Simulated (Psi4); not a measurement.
# CH5GaO2 (SMILES [CH3][Ga]([OH])[OH]) at B2PLYP/pcseg-2 (density fitting with def2-universal-jkfit, density fitting for correlation, sweep point 3), part 2 of 2

Psi4 1.11. Earlier steps stand in the parts before.

### 3 The doublet cation, same level

Contents of input.inp:

```
memory 1600 MB

molecule molecule1 {
  1 2
  C      0.139500     0.740600    -1.385600
  Ga    -0.022300    -0.180400     0.314900
  O      0.237900    -1.947500     0.443200
  O     -0.435700     0.706800     1.814800
  H      0.259800     0.024500    -2.197900
  H      1.005300     1.404900    -1.368100
  H     -0.746600     1.349900    -1.568800
  H      0.141200    -2.314500     1.323600
  H     -0.490700     0.169600     2.607000
  symmetry c1
}

set basis pcseg-2
set reference uks
set puream true
set scf_type df
set dft_radial_points 99
set dft_spherical_points 590
set num_frozen_docc 12
set maxiter 100
set df_basis_scf def2-universal-jkfit

energy_value, wavefunction = energy('b2plyp', return_wfn=True)
print_variables()
```

On the command line:

```sh
$ psi4 -i input.inp -o input.out -n 1
```

input.out:

```text
Psi4 1.11 release

   => Loading Basis Set <=

    Name: PCSEG-2
    Role: ORBITAL
    Keyword: BASIS

         ---------------------------------------------------------
                                   SCF
                              UKS Reference
                        1 Threads,   1525 MiB Core
         ---------------------------------------------------------

  ==> Geometry <==

    Molecular point group: c1
    Full point group: C1

    Geometry (in Angstrom), charge = 1, multiplicity = 2:

       Center              X                  Y                   Z               Mass
    ------------   -----------------  -----------------  -----------------  -----------------
         C            0.163717060771     0.933492127436    -1.724547203757    12.000000000000
         GA           0.001917060771     0.012492127436    -0.024047203757    68.925573500000
         O            0.262117060771    -1.754607872564     0.104252796243    15.994914619570
         O           -0.411482939229     0.899692127436     1.475852796243    15.994914619570
         H            0.284017060771     0.217392127436    -2.536847203757     1.007825032230
         H            1.029517060771     1.597792127436    -1.707047203757     1.007825032230
         H           -0.722382939229     1.542792127436    -1.907747203757     1.007825032230
         H            0.165417060771    -2.121607872564     0.984652796243     1.007825032230
         H           -0.466482939229     0.362492127436     2.268052796243     1.007825032230

  Running in c1 symmetry.

  Rotational constants: A =      0.20477  B =      0.17266  C =      0.09534 [cm^-1]
  Rotational constants: A =   6138.71280  B =   5176.36007  C =   2858.10674 [MHz]
  Nuclear repulsion =  287.743780181499119

  Charge       = 1
  Multiplicity = 2
  Electrons    = 57
  Nalpha       = 29
  Nbeta        = 28

  ==> Algorithm <==

  SCF Algorithm Type is DF.
  DIIS enabled.
  MOM disabled.
  Fractional occupation disabled.
  Guess Type is SAD.
  Energy threshold   = 1.00e-06
  Density threshold  = 1.00e-06
  Integral threshold = 1.00e-12

  ==> Primary Basis <==

  Basis Set: PCSEG-2
    Blend: PCSEG-2
    Number of shells: 75
    Number of basis functions: 203
    Number of Cartesian functions: 229
    Spherical Harmonics?: true
    Max angular momentum: 3

  ==> DFT Potential <==

   => LibXC <=

    Version 7.1.2

   => Composite Functional: B2PLYP <=

    B2PLYP Double Hybrid Exchange-Correlation Functional

    Deriv               =              1
    GGA                 =           TRUE
    Meta                =          FALSE

    Exchange Hybrid     =           TRUE
    MP2 Hybrid          =           TRUE

   => Exchange Functionals <=

    0.4700     XC_GGA_X_B88

   => Exact (HF) Exchange <=

    0.5300               HF

   => Correlation Functionals <=

    0.7300     XC_GGA_C_LYP

   => MP2 Correlation <=

    0.2700       MP2

   => LibXC Density Thresholds  <==

    XC_GGA_C_LYP:  1.00E-14
    XC_GGA_X_B88:  1.00E-15

   => Molecular Quadrature <=

    Radial Scheme          =       TREUTLER
    Pruning Scheme         =           NONE
    Nuclear Scheme         =       TREUTLER

    Blocking Scheme        =         OCTREE
    BS radius alpha        =              1
    Pruning alpha          =              1
    Radial Points          =             99
    Spherical Points       =            590
    Total Points           =         501586
    Total Blocks           =           3552
    Max Points             =            256
    Max Functions          =            198
    Weights Tolerance      =       1.00E-15

   => Loading Basis Set <=

    Name: DEF2-UNIVERSAL-JKFIT
    Role: JKFIT
    Keyword: DF_BASIS_SCF

  ==> Integral Setup <==

  DFHelper Memory: AOs need 0.181 GiB; user supplied 0.181 GiB.
  SCF_SUBTYPE=INCORE selected. In-core MEM_DF algorithm will be used.
  Using in-core AOs.

  ==> MemDFJK: Density-Fitted J/K Matrices <==

    J tasked:                   Yes
    K tasked:                   Yes
    wK tasked:                   No
    Memory [MiB]:               185
    Algorithm:                 Core
    Schwarz Cutoff:           1E-12
    Mask sparsity (%):       6.3530
    Fitting Condition:        1E-10

   => Auxiliary Basis Set <=

  Basis Set: DEF2-UNIVERSAL-JKFIT
    Blend: DEF2-UNIVERSAL-JKFIT
    Number of shells: 165
    Number of basis functions: 585
    Number of Cartesian functions: 746
    Spherical Harmonics?: true
    Max angular momentum: 5

  Cached 33.3% of DFT collocation blocks in 0.652 [GiB].

  Minimum eigenvalue in the overlap matrix is 1.1737579523E-03.
  Reciprocal condition number of the overlap matrix is 1.5252408217E-04.
    Using symmetric orthogonalization.

  ==> Pre-Iterations <==

  SCF Guess: Superposition of Atomic Densities via on-the-fly atomic UHF (no occupation information).

   -------------------------
    Irrep   Nso     Nmo
   -------------------------
     A        203     203
   -------------------------
    Total     203     203
   -------------------------

  ==> Iterations <==

                           Total Energy        Delta E     RMS |[F,P]|

   @DF-UKS iter SAD: -2111.45184219967723   -2.11145e+03   0.00000e+00
   @DF-UKS iter   1: -2114.26065765044586   -2.80882e+00   1.01042e-02 DIIS/ADIIS
   @DF-UKS iter   2: -2112.00735525531400    2.25330e+00   1.92525e-02 DIIS/ADIIS
   @DF-UKS iter   3: -2115.37930322270449   -3.37195e+00   1.35746e-03 DIIS/ADIIS
   @DF-UKS iter   4: -2115.39780356198889   -1.85003e-02   8.84228e-04 DIIS/ADIIS
   @DF-UKS iter   5: -2115.40960034927093   -1.17968e-02   1.10454e-04 DIIS/ADIIS
   @DF-UKS iter   6: -2115.40964097778988   -4.06285e-05   1.48082e-04 DIIS/ADIIS
   @DF-UKS iter   7: -2115.41001124157674   -3.70264e-04   4.94393e-05 DIIS
   @DF-UKS iter   8: -2115.41007113031128   -5.98887e-05   1.67406e-05 DIIS
   @DF-UKS iter   9: -2115.41008221752782   -1.10872e-05   5.32608e-06 DIIS
   @DF-UKS iter  10: -2115.41008337489575   -1.15737e-06   4.26455e-06 DIIS
   @DF-UKS iter  11: -2115.41008401007502   -6.35179e-07   4.36837e-06 DIIS
   @DF-UKS iter  12: -2115.41008458505303   -5.74978e-07   4.61492e-06 DIIS
   @DF-UKS iter  13: -2115.41008313312341    1.45193e-06   3.91860e-06 DIIS
   @DF-UKS iter  14: -2115.41007954769702    3.58543e-06   1.01497e-06 DIIS
   @DF-UKS iter  15: -2115.41007931572085    2.31976e-07   4.46234e-07 DIIS
  Energy and wave function converged.

  ==> Post-Iterations <==

   Electrons on quadrature grid:
      Nalpha   =   29.0000007143 ; deviation = 7.143e-07
      Nbeta    =   28.0000000425 ; deviation = 4.247e-08
      Ntotal   =   57.0000007568 ; deviation = 7.568e-07

   @Spin Contamination Metric:   5.193204810E-02
   @S^2 Expected:                7.500000000E-01
   @S^2 Observed:                8.019320481E-01
   @S   Expected:                5.000000000E-01
   @S   Observed:                5.000000000E-01

    Orbital Energies [Eh]
    ---------------------

    Alpha Occupied:

       1A   -375.282926     2A    -46.992253     3A    -41.566987
       4A    -41.563282     5A    -41.561872     6A    -20.042520
       7A    -20.040138     8A    -10.783479     9A     -6.090885
      10A     -4.301095    11A     -4.295137    12A     -4.291305
      13A     -1.442299    14A     -1.436244    15A     -1.215509
      16A     -1.213790    17A     -1.211313    18A     -1.211018
      19A     -1.203906    20A     -0.967241    21A     -0.858767
      22A     -0.847459    23A     -0.753475    24A     -0.749058
      25A     -0.735470    26A     -0.693350    27A     -0.639733
      28A     -0.638978    29A     -0.568733

    Alpha Virtual:

      30A     -0.193818    31A     -0.176296    32A     -0.111951
      33A     -0.110476    34A     -0.064321    35A     -0.041012
      36A     -0.036204    37A     -0.014493    38A      0.007204
      39A      0.013524    40A      0.039149    41A      0.050900
      42A      0.057850    43A      0.065347    44A      0.078656
      45A      0.088770    46A      0.134272    47A      0.162092
      48A      0.183664    49A      0.192446    50A      0.200657
      51A      0.248217    52A      0.251382    53A      0.261868
      54A      0.266723    55A      0.274598    56A      0.278737
      57A      0.284566    58A      0.297867    59A      0.389009
      60A      0.402868    61A      0.425787    62A      0.433955
      63A      0.545886    64A      0.557255    65A      0.660350
      66A      0.677458    67A      0.692227    68A      0.706616
      69A      0.721027    70A      0.726631    71A      0.747914
      72A      0.789607    73A      0.798456    74A      0.816062
      75A      0.835576    76A      0.845569    77A      0.880598
[... 34 lines of this table left out ...]
     180A      5.701718   181A      5.801488   182A      5.812455
     183A      5.818300   184A      5.844856   185A      5.925659
     186A      5.935922   187A      5.957083   188A      5.974786
     189A      6.049160   190A      6.100567   191A      6.104145
     192A      6.127924   193A      6.142994   194A      6.217361
     195A      6.230082   196A      6.238209   197A      6.274998
     198A      6.481603   199A      6.704347   200A      6.825063
     201A      6.966707   202A      7.127718   203A      7.227659

    Beta Occupied:

       1A   -375.283192     2A    -46.991980     3A    -41.566909
       4A    -41.562898     5A    -41.561935     6A    -20.022145
       7A    -20.020035     8A    -10.783585     9A     -6.090698
      10A     -4.300996    11A     -4.294428    12A     -4.291417
      13A     -1.385392    14A     -1.378192    15A     -1.212144
      16A     -1.211735    17A     -1.211266    18A     -1.211104
      19A     -1.200007    20A     -0.967515    21A     -0.845793
      22A     -0.830285    23A     -0.735049    24A     -0.671983
      25A     -0.641429    26A     -0.639354    27A     -0.567658
      28A     -0.551677

    Beta Virtual:

      29A     -0.428699    30A     -0.191485    31A     -0.158163
      32A     -0.110966    33A     -0.106750    34A     -0.064285
      35A     -0.039391    36A     -0.036907    37A     -0.013396
      38A      0.007557    39A      0.014131    40A      0.040692
      41A      0.055293    42A      0.059628    43A      0.064614
      44A      0.080722    45A      0.090671    46A      0.135305
      47A      0.175847    48A      0.185046    49A      0.194603
      50A      0.202009    51A      0.253084    52A      0.256945
      53A      0.264461    54A      0.268621    55A      0.282720
      56A      0.286905    57A      0.299883    58A      0.313184
      59A      0.391105    60A      0.405916    61A      0.427473
      62A      0.434942    63A      0.548519    64A      0.562214
      65A      0.666035    66A      0.684116    67A      0.695396
      68A      0.706986    69A      0.723985    70A      0.733313
      71A      0.753538    72A      0.791869    73A      0.798926
      74A      0.817025    75A      0.834587    76A      0.843791
[... 34 lines of this table left out ...]
     179A      5.670466   180A      5.701800   181A      5.801639
     182A      5.812648   183A      5.818614   184A      5.844801
     185A      5.943437   186A      5.951196   187A      5.965127
     188A      5.975863   189A      6.056989   190A      6.122759
     191A      6.143087   192A      6.156169   193A      6.159094
     194A      6.270711   195A      6.275960   196A      6.283676
     197A      6.316162   198A      6.504871   199A      6.725492
     200A      6.836200   201A      6.973226   202A      7.136539
     203A      7.237226

    Final Occupation by Irrep:
              A
    DOCC [    28 ]
    SOCC [     1 ]
    NA   [    29 ]
    NB   [    28 ]

  @DF-UKS Final Energy: -2115.41007931572085

   => Energetics <=

    Nuclear Repulsion Energy =            287.7437801814991190
    One-Electron Energy =               -3507.5101029700199433
    Two-Electron Energy =                1151.7166526396354129
    DFT Exchange-Correlation Energy =     -47.3604091668355025
    Empirical Dispersion Energy =           0.0000000000000000
    VV10 Nonlocal Energy =                  0.0000000000000000
    Total Energy =                      -2115.4100793157208500

  UHF NO Occupations:
  HONO-2 :   27  A 1.9994774
  HONO-1 :   28  A 1.9753872
  HONO-0 :   29  A 1.0000000
  LUNO+0 :   30  A 0.0246128
  LUNO+1 :   31  A 0.0005226
  LUNO+2 :   32  A 0.0004251
  LUNO+3 :   33  A 0.0002964

Computation Completed

Properties will be evaluated at   0.000000,   0.000000,   0.000000 [a0]

Properties computed using the SCF density matrix

 Multipole Moments:

 ------------------------------------------------------------------------------------
     Multipole            Electronic (a.u.)      Nuclear  (a.u.)        Total (a.u.)
 ------------------------------------------------------------------------------------

 L = 1.  Multiply by 2.5417464519 to convert [e a0] to [Debye]
 Dipole X            :         -0.3597239            0.2586837           -0.1010401
 Dipole Y            :         -2.0560006            1.4130302           -0.6429703
 Dipole Z            :          3.7232014           -2.5527135            1.1704879
 Magnitude           :                                                    1.3392766

 ------------------------------------------------------------------------------------

	total time  =         67 seconds =       1.12 minutes

   => Loading Basis Set <=

    Name: (PCSEG-2 AUX)
    Role: RIFIT
    Keyword: DF_BASIS_MP2

	 --------------------------------------------------------
	                          DF-MP2
	      2nd-Order Density-Fitted Moller-Plesset Theory
	              UMP2 Wavefunction,   1 Threads

	 --------------------------------------------------------

	 --------------------------------------------------------
	                 NBF =   203, NAUX =   537
	 --------------------------------------------------------
	   CLASS    FOCC     OCC    AOCC    AVIR     VIR    FVIR
	   ALPHA      12      29      17     174     174       0
	    BETA      12      28      16     175     175       0
	 --------------------------------------------------------

	-----------------------------------------------------------
	 ==================> DF-MP2 Energies <====================
	-----------------------------------------------------------
	 Reference Energy          =   -2115.4100793157208500 [Eh]
	 Singles Energy            =      -0.0000000000000000 [Eh]
	 Same-Spin Energy          =      -0.2621538203008303 [Eh]
	 Opposite-Spin Energy      =      -0.7185310105493328 [Eh]
	 Correlation Energy        =      -0.9806848308501631 [Eh]
	 Total Energy              =   -2116.3907641465712004 [Eh]
	-----------------------------------------------------------
	 ================> DF-SCS-MP2 Energies <==================
	-----------------------------------------------------------
	 SCS Same-Spin Scale       =       0.3333333333333333 [-]
	 SCS Opposite-Spin Scale   =       1.2000000000000000 [-]
	 SCS Same-Spin Energy      =      -0.0873846067669434 [Eh]
	 SCS Opposite-Spin Energy  =      -0.8622372126591993 [Eh]
	 SCS Correlation Energy    =      -0.9496218194261428 [Eh]
	 SCS Total Energy          =   -2116.3597011351471338 [Eh]
	-----------------------------------------------------------

    B2PLYP Energy Summary
    ---------------------
    DFT Reference Energy                  = -2115.4100793157208500
    Scaled MP2 Correlation                =    -0.2647849043295440
    @Final double-hybrid DFT total energy = -2115.6748642200504946

	total time  =          1 seconds =       0.02 minutes

  Variable Map:
  ----------------------------------------------------------------------------
  "B2PLYP DOUBLE-HYBRID CORRECTION ENERGY" =>      -0.264784904330
  "B2PLYP TOTAL ENERGY"                    =>   -2115.674864220050
  "CURRENT ENERGY"                         =>   -2115.674864220050
  "CURRENT REFERENCE ENERGY"               =>   -2115.410079315721
  "DD SOLVATION ENERGY"                    =>       0.000000000000
  "DFT FUNCTIONAL TOTAL ENERGY"            =>   -2115.410079315721
  "DFT TOTAL ENERGY"                       =>   -2115.674864220050
  "DFT VV10 ENERGY"                        =>       0.000000000000
  "DFT XC ENERGY"                          =>     -47.360409166836
  "DOUBLE-HYBRID CORRECTION ENERGY"        =>      -0.264784904330
  "GRID ELECTRONS ALPHA"                   =>      29.000000714321
  "GRID ELECTRONS BETA"                    =>      28.000000042470
  "GRID ELECTRONS TOTAL"                   =>      57.000000756790
  "NUCLEAR REPULSION ENERGY"               =>     287.743780181499
  "ONE-ELECTRON ENERGY"                    =>   -3507.510102970020
  "PCM POLARIZATION ENERGY"                =>       0.000000000000
  "PE ENERGY"                              =>       0.000000000000
  "SCF ITERATION ENERGY"                   =>   -2115.410079315721
  "SCF ITERATIONS"                         =>      15.000000000000
  "SCF TOTAL ENERGY"                       =>   -2115.410079315721
  "TWO-ELECTRON ENERGY"                    =>    1151.716652639635
  "XC GRID RADIAL POINTS"                  =>      99.000000000000
  "XC GRID SPHERICAL POINTS"               =>     590.000000000000
  "XC GRID TOTAL POINTS"                   =>  501586.000000000000

  Array Variable Map:
  ----------------------------------------------------------------------------
  "CURRENT DIPOLE"                         =>      -0.101040141841 ... 1.170487852682 1 by 3
  "SCF DIPOLE"                             =>      -0.101040141841 ... 1.170487852682 1 by 3
  "SCF TOTAL ENERGIES"                     =>   -2111.451842199677 ... -2115.410079315721 1 by 16

    Psi4 run time: 0:01:08.17
```

It took 69 s on 1 thread of AMD EPYC 9B14 (Zen 4), shared host; peak memory 1.1 GiB.

### 4 What came out

The summary covers parts 1 to 2.

Level: B2PLYP/pcseg-2 (density fitting with def2-universal-jkfit, density fitting for correlation, sweep point 3), 12 core orbitals frozen.

| quantity | value |
| --- | --- |
| singlet CH5GaO2: total energy | -2116.08053 Eh |
| singlet CH5GaO2: HOMO energy (SCF part's orbitals) | -10.15 eV |
| singlet CH5GaO2: LUMO energy (SCF part's orbitals) | 0.37 eV |
| singlet CH5GaO2: HOMO–LUMO gap (SCF part's orbitals) | 10.52 eV |
| doublet cation: total energy | -2115.67486 Eh |
| doublet cation: HOMO energy (SCF part's orbitals) (highest over α and β) | -15.01 eV |
| doublet cation: LUMO energy (SCF part's orbitals) (lowest over α and β) | -11.67 eV |
| doublet cation: ⟨S²⟩ | 0.802 |
| vertical ionisation energy (to the doublet cation) | 11.039 eV |

In words: The vertical ionisation energy comes to 11.04 eV (255 kcal/mol). The negative HOMO energy of the first species, 10.15 eV, lies 0.89 eV below that difference.
